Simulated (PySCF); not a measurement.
# C₅H₁₀Se: a tour of settings, part 2 of 2

PySCF 2.14.0. Atoms count from 0. The steps go on from the part before.

## 5. Indirect couplings: PBE0/6-311G**

Job settings and geometry (Å):

```
{"job": {"kind": "j", "xc": "PBE0", "basis": "6-311G**"}, "charge": 0, "multiplicity": 1}
C     -1.607480    -1.000547     0.133628
C     -0.335226    -0.314584    -0.350431
C      0.777028    -0.330999     0.698600
C      1.953353     0.447286     0.138912
Se     1.176240     2.023707    -0.773348
C     -0.592679     1.148883    -0.685769
H     -1.974532    -0.525840     1.041373
H     -2.385240    -0.942249    -0.624523
H     -1.414944    -2.049291     0.348260
H      0.028719    -0.825676    -1.248955
H      0.413054     0.145481     1.611775
H      1.078466    -1.351807     0.939904
H      2.646878     0.789747     0.905275
H      2.498633    -0.129304    -0.609986
H     -1.102707     1.284523    -1.638688
H     -1.167160     1.639614     0.102561
```

With the program's defaults for keys left out, this is: PBE0/6-311G** indirect spin-spin coupling, non-relativistic, gas phase.

What it wrote:

```text
coarse grid: 57952 points
cycle   1  E = -2597.5458745551  dE = -2.296e+00  |g| = 1.695e+00  |ddm| = 3.146e+00
cycle   2  E = -2597.5440931987  dE =  1.781e-03  |g| = 7.521e-01  |ddm| = 6.588e-01
cycle   3  E = -2597.5720839381  dE = -2.799e-02  |g| = 4.116e-01  |ddm| = 6.057e-01
cycle   4  E = -2597.5975343769  dE = -2.545e-02  |g| = 7.992e-02  |ddm| = 3.714e-01
cycle   5  E = -2597.5993546438  dE = -1.820e-03  |g| = 9.945e-03  |ddm| = 8.641e-02
cycle   6  E = -2597.5993768186  dE = -2.217e-05  |g| = 2.639e-03  |ddm| = 1.038e-02
cycle   7  E = -2597.5993787133  dE = -1.895e-06  |g| = 4.787e-04  |ddm| = 3.085e-03
final grid: 122840 points
cycle   8  E = -2597.5994428590  dE = -9.652e-08  |g| = 5.560e-04  |ddm| = 2.903e-03
cycle   9  E = -2597.5994428029  dE =  5.611e-08  |g| = 7.268e-04  |ddm| = 1.003e-03
cycle  10  E = -2597.5994429332  dE = -1.302e-07  |g| = 6.355e-05  |ddm| = 5.846e-04
cycle  11  E = -2597.5994429341  dE = -9.236e-10  |g| = 1.453e-05  |ddm| = 6.265e-05
converged SCF energy = -2597.5994429341

Indirect spin-spin couplings (Hz)
  i      j    bonds     total        FC       PSO       DSO        SD
  0 C    1 C    1     31.593    31.773    -0.422     0.242         -
  0 C    2 C    2      0.803     0.977    -0.210     0.036         -
  0 C    3 C    3      5.574     5.609     0.009    -0.045         -
  0 C    5 C    2      0.617     0.738    -0.179     0.058         -
  0 C    6 H    1    116.422   114.539     1.126     0.757         -
  0 C    7 H    1    116.346   114.467     1.159     0.720         -
  0 C    8 H    1    115.825   113.938     1.170     0.717         -
  0 C    9 H    2     -2.661    -2.675     0.068    -0.053         -
  0 C   10 H    3      2.743     2.703    -0.072     0.112         -
  0 C   11 H    3      1.052     1.047    -0.034     0.039         -
  0 C   13 H    4     -0.315    -0.292     0.184    -0.208         -
  0 C   14 H    3      0.563     0.538     0.026    -0.001         -
  0 C   15 H    3      3.879     3.791    -0.097     0.186         -
  1 C    2 C    1     31.625    32.101    -0.780     0.304         -
  1 C    3 C    2      0.537     0.754    -0.315     0.098         -
  1 C    5 C    1     32.103    32.761    -0.995     0.337         -
  1 C    6 H    2     -4.659    -4.771     0.095     0.016         -
  1 C    7 H    2     -3.907    -3.971     0.067    -0.003         -
  1 C    8 H    2     -3.635    -3.697     0.065    -0.003         -
  1 C    9 H    1    121.684   119.819     0.536     1.329         -
  1 C   10 H    2     -4.476    -4.543    -0.074     0.141         -
  1 C   11 H    2     -2.326    -2.362    -0.023     0.059         -
  1 C   12 H    3      8.060     8.111     0.284    -0.335         -
  1 C   13 H    3      0.403     0.383    -0.122     0.141         -
  1 C   14 H    2     -2.629    -2.699    -0.031     0.101         -
  1 C   15 H    2     -2.939    -3.042    -0.041     0.144         -
  2 C    3 C    1     32.497    33.035    -0.842     0.304         -
  2 C    5 C    2      1.127     1.326    -0.293     0.094         -
  2 C    6 H    3      2.970     2.929    -0.103     0.145         -
  2 C    7 H    3      9.424     9.476     0.300    -0.351         -
  2 C    8 H    3      1.519     1.488    -0.084     0.115         -
  2 C    9 H    2     -3.537    -3.551    -0.102     0.117         -
  2 C   10 H    1    120.654   118.776     0.716     1.163         -
  2 C   11 H    1    119.407   117.526     0.814     1.066         -
  2 C   12 H    2     -2.622    -2.685     0.045     0.018         -
  2 C   13 H    2     -2.708    -2.757    -0.007     0.057         -
  2 C   14 H    3      7.517     7.583     0.301    -0.368         -
  2 C   15 H    3      0.529     0.513    -0.102     0.118         -
  3 C    5 C    2      0.851     0.712     0.110     0.029         -
  3 C    6 H    4     -0.326    -0.328     0.162    -0.160         -
  3 C    7 H    4      0.779     0.802     0.245    -0.269         -
  3 C    8 H    4     -0.320    -0.340     0.165    -0.145         -
  3 C    9 H    3      2.360     2.268    -0.186     0.278         -
  3 C   10 H    2     -4.798    -4.831    -0.109     0.142         -
  3 C   11 H    2     -0.702    -0.821     0.044     0.076         -
  3 C   12 H    1    134.170   132.488     0.451     1.230         -
  3 C   13 H    1    133.934   132.189     0.479     1.266         -
  3 C   14 H    3      2.939     3.086     0.297    -0.444         -
  3 C   15 H    3     -0.170    -0.139     0.190    -0.221         -
  5 C    6 H    3      2.970     2.863    -0.093     0.200         -
  5 C    7 H    3      2.096     1.955    -0.073     0.214         -
  5 C    8 H    3     11.863    11.848     0.320    -0.304         -
  5 C    9 H    2     -3.846    -3.879    -0.177     0.210         -
  5 C   10 H    3      2.742     2.656    -0.180     0.265         -
  5 C   11 H    3      9.991    10.017     0.311    -0.337         -
  5 C   12 H    3      2.241     2.386     0.292    -0.437         -
  5 C   13 H    3     -0.151    -0.121     0.196    -0.225         -
  5 C   14 H    1    133.907   132.206     0.409     1.292         -
  5 C   15 H    1    133.311   131.566     0.404     1.341         -
  6 H    7 H    2    -12.300   -12.219     2.297    -2.378         -
  6 H    8 H    2    -12.327   -12.236     2.294    -2.386         -
  6 H    9 H    3     10.362    10.645     2.234    -2.517         -
  6 H   10 H    4      0.169    -0.264    -1.328     1.761         -
  6 H   11 H    4     -0.211    -0.212     0.372    -0.371         -
  6 H   12 H    5     -0.162    -0.074     0.687    -0.775         -
  6 H   15 H    4      0.313    -0.260    -1.371     1.944         -
  7 H    8 H    2    -12.846   -12.729     2.366    -2.482         -
  7 H    9 H    3      3.012     2.901     0.195    -0.085         -
  7 H   10 H    4     -0.388    -0.276     1.203    -1.315         -
  7 H   11 H    4     -0.397    -0.238     1.234    -1.393         -
  7 H   12 H    5      0.212     0.452     1.119    -1.360         -
  7 H   13 H    5     -0.209    -0.098     0.815    -0.926         -
  7 H   14 H    4      0.196    -0.195    -0.774     1.165         -
  8 H    9 H    3      3.185     3.070     0.130    -0.016         -
  8 H   10 H    4     -0.211    -0.256     0.305    -0.260         -
  8 H   14 H    4     -0.427    -0.355     1.217    -1.289         -
  9 H   10 H    3     10.124    10.339     2.160    -2.376         -
  9 H   11 H    3      3.577     3.360     0.021     0.195         -
  9 H   12 H    4     -0.460    -0.255     1.324    -1.529         -
  9 H   13 H    4      0.361    -0.227    -1.178     1.766         -
  9 H   14 H    3      5.690     5.210    -0.265     0.745         -
  9 H   15 H    3      9.955    10.123     2.083    -2.251         -
 10 H   11 H    2    -11.557   -11.756     1.846    -1.647         -
 10 H   12 H    3      6.323     5.885    -0.169     0.607         -
 10 H   13 H    3     11.048    11.223     2.115    -2.290         -
 10 H   14 H    4     -0.413    -0.197     1.372    -1.588         -
 10 H   15 H    4      0.363    -0.224    -1.154     1.741         -
 11 H   12 H    3      1.120     0.979     0.715    -0.574         -
 11 H   13 H    3      5.123     4.759    -0.062     0.426         -
 11 H   14 H    4      0.630     0.859     1.537    -1.766         -
 11 H   15 H    4     -0.521    -0.385     1.299    -1.435         -
 12 H   13 H    2     -9.220    -9.860     2.084    -1.444         -
 12 H   14 H    4     -1.118    -0.214     1.533    -2.437         -
 12 H   15 H    4     -0.796    -0.330     0.772    -1.238         -
 13 H   14 H    4     -0.836    -0.360     0.801    -1.278         -
 13 H   15 H    4     -0.404     0.248     1.427    -2.079         -
 14 H   15 H    2     -9.148    -9.830     1.924    -1.242         -
```

Wall time 36 s (1 thread of Intel Xeon Platinum 8488C, shared host); peak memory 0.95 GiB.

This basis has no tight s functions, so the Fermi-contact terms are rough.

Couplings of 1 Hz or more, nine at most for each number of bonds, with means over like pairs (isotopes 13C, 1H):

```csv
pair,bonds,J (Hz),Fermi contact (Hz),dihedral (°)
C3–H12,1,134.2,132.5,–
C3–H13,1,133.9,132.2,–
C5–H14,1,133.9,132.2,–
C5–H15,1,133.3,131.6,–
C1–H9,1,121.7,119.8,–
C2–H10,1,120.7,118.8,–
C2–H11,1,119.4,117.5,–
C0–H6,1,116.2,114.3,–
C2–C3,1,32.5,33.0,–
H6–H7,2,-12.5,-12.4,–
H10–H11,2,-11.6,-11.8,–
H12–H13,2,-9.2,-9.9,–
H14–H15,2,-9.1,-9.8,–
C3–H10,2,-4.8,-4.8,–
C1–H10,2,-4.5,-4.5,–
C1–H6,2,-4.1,-4.1,–
C5–H9,2,-3.8,-3.9,–
C2–H9,2,-3.5,-3.6,–
H10–H13,3,11.0,11.2,165
H9–H10,3,10.1,10.3,-178
C5–H11,3,10.0,10.0,-176
H9–H15,3,10.0,10.1,167
C1–H12,3,8.1,8.1,160
C2–H14,3,7.5,7.6,160
H10–H12,3,6.3,5.9,41
H9–H14,3,5.7,5.2,44
C5–H6,3,5.6,5.6,–
H12–H14,4,-1.1,-0.2,–
```

The spin-dipole term was not solved, so all couplings lack that part.

The response was solved for the nuclei of C, H alone, so couplings that need other nuclei can be missing.

Shifts (PBE0/pcSseg-1, unscaled) and these couplings together give the proton spectrum at 600 MHz below.

1H NMR δ 3.08 (ddd, J = 11.0, 9.2, 5.1 Hz, 1H), 2.82 (ddt, J = 9.2, 6.3, 1.1 Hz, 1H), 2.76 (ddd, J = 9.1, 5.7, 1.1 Hz, 1H), 2.56 (dd, J = 10.0, 9.1 Hz, 1H), 2.00 (m, 1H), 1.89 (t of quint of d, J = 10.0, 5.6, 3.6 Hz, 1H), 1.31 (tdd, J = 11.3, 10.1, 6.3 Hz, 1H), 1.18 (d, J = 5.5 Hz, 3H).

## 6. TDDFT and polarisability: PBE0/pcSseg-0

Same as in step 5 but for these lines:

```diff
@@ -1,2 +1,2 @@
-{"job": {"kind": "j", "xc": "PBE0", "basis": "6-311G**"}, "charge": 0, "multiplicity": 1}
+{"job": {"kind": "uv", "xc": "PBE0", "basis": "pcSseg-0", "nstates": 3, "ntriplets": 5, "tda": true, "scf": {"max_cycle": 2}}, "charge": 0, "multiplicity": 1}
 C     -1.607480    -1.000547     0.133628
```

Level: TDA PBE0/pcSseg-0, vertical, gas phase, core orbitals frozen in the response.

What it wrote:

```text
final grid: 122840 points
cycle   1  E = -2594.4311857734  dE = -9.630e-01  |g| = 2.561e-01  |ddm| = 4.030e+00
cycle   2  E = -2594.4367711117  dE = -5.585e-03  |g| = 2.005e-01  |ddm| = 7.335e-01
SCF not converged, last energy = -2594.4367711117
```

Run time: 1.7 s. Hardware: 1 thread of Intel Xeon Platinum 8488C, shared host; peak memory 0.6 GiB.

**What went wrong.** The cap of 2 cycles ended the SCF at a gradient of 2.0e-01. Cure: raise the cap. Numbers printed on the way are no properties of the molecule.

## 7. Side by side: NMR shifts

Shifts (ppm) of some atoms, chosen among heavy atoms and hydrogens apart, with basis size and wall time:

```csv
run,C1,C2,C5,C3,C0,H9,H10,functions,time
PBE0/pcSseg-1,44.7,44.1,41.3,35.0,21.1,1.89,1.31,176,24 s
WP04/def2-SVPD,44.7,40.9,40.5,35.3,18.3,2.10,1.53,221,1.7 min
```

## 8. What came out

This closing draws on all 2 parts.

| quantity | value |
| --- | --- |
| 13C shifts against TMS (PBE0/pcSseg-1) | 44.7, 44.1, 41.3, 35.0, 21.1 ppm |
| 1H shifts against TMS (PBE0/pcSseg-1, means over atoms taken as alike) | 3.08, 2.82, 2.76, 2.56, 2.00, 1.89, 1.31, 1.18 ppm |
| 77Se shifts against Me2Se (PBE0/pcSseg-1) | 193 ppm |
| lowest singlet (PBE0/def2-SVPD) | 4.36 eV (284 nm), f = 0.000 |
| brightest single state of those computed | state 3, 5.55 eV, f = 0.048 |
| lowest triplet | 3.90 eV |
| largest coupling of the table (PBE0/6-311G**) | 1J(C,H) C3–H12, 134.2 Hz |
| range of the shift of C2 | 40.9 to 44.1 ppm |
| property runs in this session | 5, of which 1 failed and 0 gave unsound results |

**Reading.** Single values in the summary come from the first run of each kind that ended normally (PBE0/pcSseg-1; PBE0/def2-SVPD; PBE0/6-311G**), which need not be the best level. At PBE0/pcSseg-1: Shielding is most anisotropic at Se4 (span 1148 ppm, paramagnetic term -1432 ppm). The lowest singlet, at 4.36 eV, is HOMO→LUMO 0.96 and is dark; of the 6 states computed, the strongest absorption comes from state 3 at 5.55 eV. The lowest triplet lies 0.47 eV below the lowest singlet (triplets in Tamm-Dancoff, singlets in full TDDFT). In the run at PBE0/6-311G**, the largest coupling of the table is C3–H12, 134.2 Hz, of which the Fermi-contact term gives 132.5 Hz. Couplings across rotatable bonds belong to this one conformer; where others are populated, the observed values are averages. Among the atoms with a shift in every run: In ppm, C2 moves most: its shift spreads over 3.2 ppm, from 40.9 (WP04/def2-SVPD) to 44.1 (PBE0/pcSseg-1). Part of that comes from the computed reference. Spin-orbit coupling is left out, which matters for shieldings and couplings at and beside the heavy atoms. Couplings from bases without tight functions are rough.
